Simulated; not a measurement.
Molecular dynamics of K₅B₁₂Br₂O₂₀

The input (input.yaml):

```yaml
accuracy: low
crystal:
  lattice:
    - [-5.113226, -2.952122, 5.971591]
    - [5.113226, -2.952122, 5.971591]
    - [0.0, 5.904245, 5.971591]
  atoms:
    - { symbol: K, position: [0.261265, 0.261265, 0.80203] }
    - { symbol: K, position: [0.80203, 0.261265, 0.261265] }
    - { symbol: B, position: [0.18555, 0.18555, 0.4467] }
    - { symbol: B, position: [0.4467, 0.18555, 0.18555] }
    - { symbol: B, position: [0.18555, 0.4467, 0.18555] }
    - { symbol: B, position: [0.03085, 0.4804, 0.4804] }
    - { symbol: B, position: [0.4804, 0.03085, 0.4804] }
    - { symbol: B, position: [0.4804, 0.4804, 0.03085] }
    - { symbol: Br, position: [0.49751, 0.49751, 0.49751] }
    - { symbol: O, position: [0.2756, 0.2756, 0.2756] }
    - { symbol: O, position: [0.08306, 0.41758, 0.08306] }
    - { symbol: O, position: [0.08306, 0.08306, 0.41758] }
    - { symbol: O, position: [0.41758, 0.08306, 0.08306] }
    - { symbol: O, position: [0.0796, 0.3114, 0.5459] }
    - { symbol: O, position: [0.5459, 0.0796, 0.3114] }
    - { symbol: O, position: [0.3114, 0.5459, 0.0796] }
    - { symbol: O, position: [0.5459, 0.3114, 0.0796] }
    - { symbol: O, position: [0.3114, 0.0796, 0.5459] }
    - { symbol: O, position: [0.0796, 0.5459, 0.3114] }
    - { symbol: K, position: [0.761265, 0.761265, 0.30203] }
    - { symbol: K, position: [0.30203, 0.761265, 0.761265] }
    - { symbol: K, position: [0.761265, 0.30203, 0.761265] }
    - { symbol: B, position: [0.68555, 0.68555, 0.9467] }
    - { symbol: B, position: [0.9467, 0.68555, 0.68555] }
    - { symbol: B, position: [0.68555, 0.9467, 0.68555] }
    - { symbol: B, position: [0.53085, 0.9804, 0.9804] }
    - { symbol: B, position: [0.9804, 0.53085, 0.9804] }
    - { symbol: B, position: [0.9804, 0.9804, 0.53085] }
    - { symbol: Br, position: [0.99751, 0.99751, 0.99751] }
    - { symbol: O, position: [0.7756, 0.7756, 0.7756] }
    - { symbol: O, position: [0.58306, 0.91758, 0.58306] }
    - { symbol: O, position: [0.58306, 0.58306, 0.91758] }
    - { symbol: O, position: [0.91758, 0.58306, 0.58306] }
    - { symbol: O, position: [0.5796, 0.8114, 0.0459] }
    - { symbol: O, position: [0.0459, 0.5796, 0.8114] }
    - { symbol: O, position: [0.8114, 0.0459, 0.5796] }
    - { symbol: O, position: [0.0459, 0.8114, 0.5796] }
    - { symbol: O, position: [0.8114, 0.5796, 0.0459] }
    - { symbol: O, position: [0.5796, 0.0459, 0.8114] }
basis:
  ecutwfc: 420.0
kpoints:
  mp_grid: { grid: [1, 1, 1] }
hamiltonian:
  xc: lda
scf:
  occupations: { method: fermi_dirac, width: 0.05 }
  lower_state_search: "off"
md:
  timestep: 1.5
  n_steps: 170
  ensemble: nvt_langevin
  temperature: 700.0
  initial_velocities: maxwell_boltzmann
  seed: 664560
  friction: 0.05
```

Command:

```bash
$ dft run input.yaml --threads 1 --pin off --max-ram 3072MiB --backend cpu --events-out ev --progress --plain --runs-dir out
```

It starts from an unrelaxed structure (largest force component 0.99 eV/Å).

Output, in part (step lines):

```
md step     0: t =     0.00 fs  T =   682.1 K  F+E_penalty+E_count = -25812.31470917 eV  E_kin = 3.438316 eV  (15 SCF iters)
md step     1: t =     1.50 fs  T =   689.9 K  F+E_penalty+E_count = -25812.21133430 eV  E_kin = 3.477983 eV  (12 SCF iters)
md step     2: t =     3.00 fs  T =   636.5 K  F+E_penalty+E_count = -25811.90907949 eV  E_kin = 3.208552 eV  (13 SCF iters)
md step     3: t =     4.50 fs  T =   466.5 K  F+E_penalty+E_count = -25811.51154594 eV  E_kin = 2.351487 eV  (12 SCF iters)
md step     4: t =     6.00 fs  T =   449.1 K  F+E_penalty+E_count = -25811.17340856 eV  E_kin = 2.263889 eV  (12 SCF iters)
md step     5: t =     7.50 fs  T =   434.2 K  F+E_penalty+E_count = -25810.95551428 eV  E_kin = 2.189075 eV  (10 SCF iters)
md step     6: t =     9.00 fs  T =   441.3 K  F+E_penalty+E_count = -25810.85857178 eV  E_kin = 2.224666 eV  (11 SCF iters)
md step     7: t =    10.50 fs  T =   509.9 K  F+E_penalty+E_count = -25810.86336606 eV  E_kin = 2.570327 eV  (10 SCF iters)
[... lines left out ...]
```

The steps, from the saved trajectory:

```tsv
time (fs)	T (K)	potential energy less start (eV)
0.0	682	0.000
7.5	434	1.359
15.0	456	1.597
22.5	518	1.931
30.0	593	1.885
37.5	620	1.982
45.0	536	2.497
52.5	562	2.612
60.0	683	2.383
67.5	630	2.790
75.0	536	2.786
82.5	676	2.224
90.0	728	2.046
97.5	537	2.795
105.0	598	2.488
112.5	666	2.696
120.0	649	3.275
127.5	635	3.349
135.0	699	3.019
142.5	661	3.401
150.0	634	3.503
157.5	758	2.956
165.0	683	3.040
172.5	677	2.976
180.0	779	2.544
187.5	738	3.020
195.0	713	2.781
202.5	583	3.350
210.0	810	2.047
217.5	694	2.702
225.0	701	2.384
232.5	520	3.049
240.0	677	2.384
247.5	656	2.941
255.0	801	2.517
```

The run went to its last step. A run of 0.26 ps of so small a system gives no equilibrium averages. Limits of this set-up: coarse k mesh, odd electron count without spin, low accuracy level.

Mean squared displacements from the first frame to the last, about the centre of mass: K 0.07 Å², B 0.03 Å², Br 0.11 Å², O 0.05 Å².

Last frame:

```xyz
39
Lattice="-5.1132 -2.9521 5.9716 5.1132 -2.9521 5.9716 0.0000 5.9042 5.9716" Properties=species:S:1:pos:R:3
K 0.043 3.131 7.837
K -2.734 -1.431 7.927
B -0.088 1.512 4.889
B -1.300 -0.786 4.947
B 1.402 -0.691 4.949
B 2.170 1.312 6.103
B -2.276 1.120 5.991
B 0.209 -2.559 5.992
Br 0.374 -0.085 8.866
O -0.011 0.040 4.888
O 1.861 -0.800 3.509
O -0.196 2.049 3.592
O -1.715 -1.110 3.613
O 1.075 1.938 5.681
O -2.312 -0.181 5.726
O 1.345 -1.981 5.565
O -1.068 -2.075 5.665
O -1.094 1.822 5.825
O 2.365 -0.015 5.790
K -0.038 -3.037 11.182
K 2.385 1.244 11.012
K -2.578 1.320 10.747
B 0.046 1.528 13.865
B -1.419 -0.737 13.958
B 1.276 -0.830 13.798
B 2.312 1.274 14.835
B -2.204 1.441 14.881
B -0.219 -2.551 14.910
Br 0.156 -0.231 17.672
O 0.011 -0.019 13.890
O 1.805 -1.166 12.553
O 0.232 2.042 12.492
O -1.980 -0.847 12.643
O 1.222 -3.732 8.696
O 2.760 3.058 8.718
O -4.008 0.818 8.513
O 3.702 1.025 8.775
O -1.046 -3.843 8.710
O -2.895 2.925 8.546
```

Run time: 13 min on 1 thread of Arm Neoverse V2, with other jobs on the host, peak memory 0.59 GiB.
